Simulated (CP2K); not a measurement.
**BHCl2O (SMILES OB(Cl)Cl) at B3LYP-D4/TZVP-MOLOPT-PBE0-GTH (core potential, admm exchange PBEX, admm type ADMM2, ngrids 5)**

Aim: the vertical singlet–triplet gap of BHCl2O at B3LYP-D4/TZVP-MOLOPT-PBE0-GTH (core potential, admm exchange PBEX, admm type ADMM2, ngrids 5), from 2 runs. 

The calculation is run with CP2K 2026.2.

3 further runs of the same task are left out: 2 that didn't finish, 1 set aside as unsound or not needed.

## 1. The structure to begin with

BHCl2O: 5 atoms, total charge 0, spin state singlet. As SMILES, `OB(Cl)Cl`. Geometry: relaxed at GFN2-xTB.

Bond lengths: O1–B2 1.328 Å, B2–Cl3 1.720 Å, B2–Cl4 1.750 Å, O1–H5 0.959 Å. Angles: O1–B2–Cl3 118.2°, O1–B2–Cl4 121.8°, Cl3–B2–Cl4 119.9°, B2–O1–H5 120.0°.

## 2. A single-point energy at B3LYP-D4/TZVP-MOLOPT-PBE0-GTH (core potential, admm exchange PBEX, admm type ADMM2, ngrids 5)

The input, gas.inp:

```
&force_eval
   method QUICKSTEP
   &dft
      basis_set_file_name BASIS_MOLOPT_UZH
      basis_set_file_name BASIS_ADMM
      potential_file_name POTENTIAL_UZH
      &qs
         method GAPW_XC
         eps_default 1.0E-10
      &end
      &mgrid
         cutoff 320
         rel_cutoff 60
         ngrids 5
      &end
      # cluster boundary conditions
      &poisson
         periodic NONE
         poisson_solver MULTIPOLE
      &end
      # SCF settings
      &scf
         scf_guess ATOMIC
         eps_scf 1.0E-07
         max_scf 80
         added_mos 10
         &diagonalization
            algorithm STANDARD
         &end
         &mixing
            method DIRECT_P_MIXING
            alpha 0.4
         &end
      &end
      &xc
         &xc_functional
            &hyb_gga_xc_b3lyp
            &end
         &end
         &hf
            fraction 0.2
            &screening
               eps_schwarz 1.0E-09
            &end
            &memory
               max_memory 1050
            &end
         &end
         &vdw_potential
            potential_type PAIR_POTENTIAL
            &pair_potential
               type DFTD4
               reference_functional B3LYP
            &end
         &end
      &end
      &auxiliary_density_matrix_method
         admm_type ADMM2
         exch_correction_func PBEX
      &end
      # extra output
      &print
         &moments
            periodic F
            reference COM
            max_moment 1
         &end
         &mo ON
            energies T
            occupation_numbers T
            ndigits 6
            &each
               qs_scf 0
            &end
            add_last NUMERIC
         &end
         &hirshfeld OFF
         &end
      &end
   &end
   # atoms, cell and kinds
   &subsys
      # vacuum box
      &cell
         abc 9 10 9.6
         periodic NONE
      &end
      &coord
         SCALED T
         O    0.59498778   0.57576550   0.55095521
         B    0.49681111   0.48135850   0.51943229
         Cl   0.47532333   0.34990150   0.63325833
         Cl   0.39074556   0.48776450   0.36674167
         H    0.60925444   0.65009850   0.48925312
      &end
      &kind O
         basis_set ORB TZVP-MOLOPT-PBE0-GTH-q6
         basis_set AUX_FIT pFIT3
         potential GTH-PBE0-q6
      &end
      &kind B
         basis_set ORB TZVP-MOLOPT-PBE0-GTH-q3
         basis_set AUX_FIT pFIT3
         potential GTH-PBE0-q3
      &end
      &kind Cl
         basis_set ORB TZVP-MOLOPT-PBE0-GTH-q7
         basis_set AUX_FIT pFIT3
         potential GTH-PBE0-q7
      &end
      &kind H
         basis_set ORB TZVP-MOLOPT-PBE0-GTH-q1
         basis_set AUX_FIT pFIT3
         potential GTH-PBE0-q1
      &end
   &end
&end

&global
   project_name gas
   run_type ENERGY
   print_level MEDIUM
&end
```

Command:

```console
$ OMP_NUM_THREADS=1 cp2k.psmp gas.inp > gas.out
```

Standard output:

```text
CP2K| version string:                                       CP2K version 2026.2
[...]
 GLOBAL| Method name                                                        CP2K
[...]
 GLOBAL| Run type                                                         ENERGY
[...]
 DFT| Spin restricted Kohn-Sham (RKS) calculation                            RKS
 DFT| Multiplicity                                                             1
[...]
 DFT| Charge                                                                   0
[...]
 FUNCTIONAL| HYB_GGA_XC_B3LYP:
[...]
 QS| Method:                                                             GAPW_XC
[...]
 QS| Density cutoff [a.u.]:                                                160.0
[...]
 QS| Relative density cutoff [a.u.]:                                        30.0
[...]
                             - Atoms:                                          5
[...]
                             - Spherical basis functions:                     74
[...]
 Number of electrons:                                                         24
[...]
     1 P_Mix/Diag. 0.40E+00    2.5     2.24262600       -47.7091527470 -4.77E+01
[...]
    17 DIIS/Diag.  0.25E-06    1.8     0.00000008       -49.5837548431 -1.71E-13
  *** SCF run converged in    17 steps ***
[...]
  Overlap energy of the core charge distribution:               0.00000090963639
  Self energy of the core charge distribution:               -115.83998924704571
  Core Hamiltonian energy:                                     29.98830938836216
  Hartree energy:                                              47.11105714583900
  Exchange-correlation energy:                                 -8.81863900574487
  Hartree-Fock Exchange energy:                                -1.98842453544000
  Dispersion energy:                                           -0.00708140172167
[...]
                     Mulliken Population Analysis
 #  Atom  Element  Kind  Atomic population                           Net charge
       1     O        1          6.260437                             -0.260437
       2     B        2          2.582728                              0.417272
       3     Cl       3          7.180281                             -0.180281
       4     Cl       3          7.208563                             -0.208563
       5     H        4          0.767992                              0.232008
 # Total charge                             24.000000                  0.000000
[...]
  Dipole moment [Debye]
    X=  0.5682957E+00 Y=  0.1562564E+01 Z= -0.8034059E+00  Total=      1.8466262
 ENERGY| Total FORCE_EVAL ( QS ) energy [hartree]            -49.583754843105446
[...]
```

Run time: 32 s. Hardware: 1 thread of Arm Neoverse V2, shared host; peak memory 0.68 GiB.

## 3. The triplet, same level

The input, mol.inp:

```
&GLOBAL
   PROJECT_NAME mol
   RUN_TYPE ENERGY
   PRINT_LEVEL MEDIUM
&END GLOBAL

&FORCE_EVAL
   METHOD Quickstep
   &DFT
      BASIS_SET_FILE_NAME BASIS_MOLOPT_UZH
      BASIS_SET_FILE_NAME BASIS_ADMM
      POTENTIAL_FILE_NAME POTENTIAL_UZH
      MULTIPLICITY 3
      UNRESTRICTED_KOHN_SHAM T
      &QS
         METHOD GAPW_XC
         EPS_DEFAULT 1.0E-10
      &END QS
      &MGRID
         CUTOFF 320
         REL_CUTOFF 60
         NGRIDS 5
      &END MGRID
      &POISSON
         PERIODIC NONE
         POISSON_SOLVER MULTIPOLE
      &END POISSON
      &SCF
         SCF_GUESS ATOMIC
         EPS_SCF 1.0E-07
         MAX_SCF 40
         &OT
            MINIMIZER CG
            PRECONDITIONER FULL_SINGLE_INVERSE
         &END OT
         &OUTER_SCF
            EPS_SCF 1.0E-07
            MAX_SCF 10
         &END OUTER_SCF
      &END SCF
      &XC
         &XC_FUNCTIONAL
            &HYB_GGA_XC_B3LYP
            &END HYB_GGA_XC_B3LYP
         &END XC_FUNCTIONAL
         &HF
            FRACTION 0.2
            &SCREENING
               EPS_SCHWARZ 1.0E-09
            &END SCREENING
            &MEMORY
               MAX_MEMORY 1050
            &END MEMORY
         &END HF
         &VDW_POTENTIAL
            POTENTIAL_TYPE PAIR_POTENTIAL
            &PAIR_POTENTIAL
               TYPE DFTD4
               REFERENCE_FUNCTIONAL B3LYP
            &END PAIR_POTENTIAL
         &END VDW_POTENTIAL
      &END XC
      &AUXILIARY_DENSITY_MATRIX_METHOD
         ADMM_TYPE ADMM2
         EXCH_CORRECTION_FUNC PBEX
      &END AUXILIARY_DENSITY_MATRIX_METHOD
      &PRINT
         &MOMENTS
            PERIODIC F
            REFERENCE COM
            MAX_MOMENT 1
         &END MOMENTS
         &MO_CUBES
            NLUMO 3
            NHOMO -1
            WRITE_CUBE F
         &END MO_CUBES
         &HIRSHFELD OFF
         &END HIRSHFELD
      &END PRINT
   &END DFT
   &SUBSYS
      &CELL
         ABC 9 10 9.6
         PERIODIC NONE
      &END CELL
      &COORD
         SCALED T
         O    0.59498778   0.57576550   0.55095521
         B    0.49681111   0.48135850   0.51943229
         Cl   0.47532333   0.34990150   0.63325833
         Cl   0.39074556   0.48776450   0.36674167
         H    0.60925444   0.65009850   0.48925312
      &END COORD
      &KIND O
         BASIS_SET ORB TZVP-MOLOPT-PBE0-GTH-q6
         BASIS_SET AUX_FIT pFIT3
         POTENTIAL GTH-PBE0-q6
      &END KIND
      &KIND B
         BASIS_SET ORB TZVP-MOLOPT-PBE0-GTH-q3
         BASIS_SET AUX_FIT pFIT3
         POTENTIAL GTH-PBE0-q3
      &END KIND
      &KIND Cl
         BASIS_SET ORB TZVP-MOLOPT-PBE0-GTH-q7
         BASIS_SET AUX_FIT pFIT3
         POTENTIAL GTH-PBE0-q7
      &END KIND
      &KIND H
         BASIS_SET ORB TZVP-MOLOPT-PBE0-GTH-q1
         BASIS_SET AUX_FIT pFIT3
         POTENTIAL GTH-PBE0-q1
      &END KIND
   &END SUBSYS
&END FORCE_EVAL
```

Command:

```console
$ OMP_NUM_THREADS=1 cp2k.psmp mol.inp > mol.out
```

Standard output:

```text
CP2K| version string:                                       CP2K version 2026.2
[...]
 GLOBAL| Method name                                                        CP2K
[...]
 GLOBAL| Run type                                                         ENERGY
[...]
 DFT| Spin unrestricted (spin-polarized) Kohn-Sham calculation               UKS
 DFT| Multiplicity                                                             3
[...]
 DFT| Charge                                                                   0
[...]
 FUNCTIONAL| HYB_GGA_XC_B3LYP:
[...]
 QS| Method:                                                             GAPW_XC
[...]
 QS| Density cutoff [a.u.]:                                                160.0
[...]
 QS| Relative density cutoff [a.u.]:                                        30.0
[...]
                             - Atoms:                                          5
[...]
                             - Spherical basis functions:                     74
[...]
 Number of electrons:                                                         13
[...]
     1 OT CG       0.80E-01    3.7     0.07271498       -47.7224011497 -4.77E+01
[...]
    25 OT CG       0.16E+00    3.1     0.00000010       -49.3322237665 -4.33E-12
  *** SCF run converged in    25 steps ***
[...]
  Overlap energy of the core charge distribution:               0.00000090963639
  Self energy of the core charge distribution:               -115.83998924704571
  Core Hamiltonian energy:                                     30.21906654678432
  Hartree energy:                                              47.10557740382704
  Exchange-correlation energy:                                 -8.80702055644097
  Hartree-Fock Exchange energy:                                -1.97409432582049
  Dispersion energy:                                           -0.00708140172167
[...]
                     Mulliken Population Analysis
 #  Atom  Element  Kind  Atomic population (alpha,beta) Net charge  Spin moment
       1     O        1         3.208041     3.075765    -0.283806     0.132276
       2     B        2         1.857753     1.029023     0.113224     0.828730
       3     Cl       3         3.764916     3.246338    -0.011254     0.518578
       4     Cl       3         3.775615     3.253733    -0.029348     0.521883
       5     H        4         0.393675     0.395141     0.211184    -0.001466
 # Total charge and spin       13.000000    11.000000     0.000000     2.000000
[...]
  Dipole moment [Debye]
    X= -0.3516690E+00 Y=  0.5616781E+00 Z= -0.1102108E+01  Total=      1.2859993
[...]
 HOMO - LUMO gap [eV] :    1.500607
 ENERGY| Total FORCE_EVAL ( QS ) energy [hartree]            -49.332223766504562
[...]
```

Wall time 8.9 min (1 thread of Arm Neoverse V2, shared host); peak memory 0.88 GiB.

## 4. Summary of results

At B3LYP-D4/TZVP-MOLOPT-PBE0-GTH (core potential, admm exchange PBEX, admm type ADMM2, ngrids 5):

| quantity | value |
| --- | --- |
| singlet: total energy | -49.58375 Eh |
| singlet: dipole moment | 1.85 D |
| singlet: HOMO energy | -8.70 eV |
| singlet: LUMO energy | -0.36 eV |
| singlet: HOMO–LUMO gap | 8.35 eV |
| singlet: dispersion energy | -18.59 kJ/mol |
| triplet: total energy | -49.33222 Eh |
| triplet: dipole moment | 1.29 D |
| triplet: HOMO energy (highest over α and β) | -2.05 eV |
| triplet: dispersion energy | -18.59 kJ/mol |
| triplet: ⟨S²⟩ | 2.008 |
| vertical energy of the triplet above the singlet | 6.845 eV |

What this shows: At this shape the triplet lies 6.84 eV (158 kcal/mol) above the singlet.
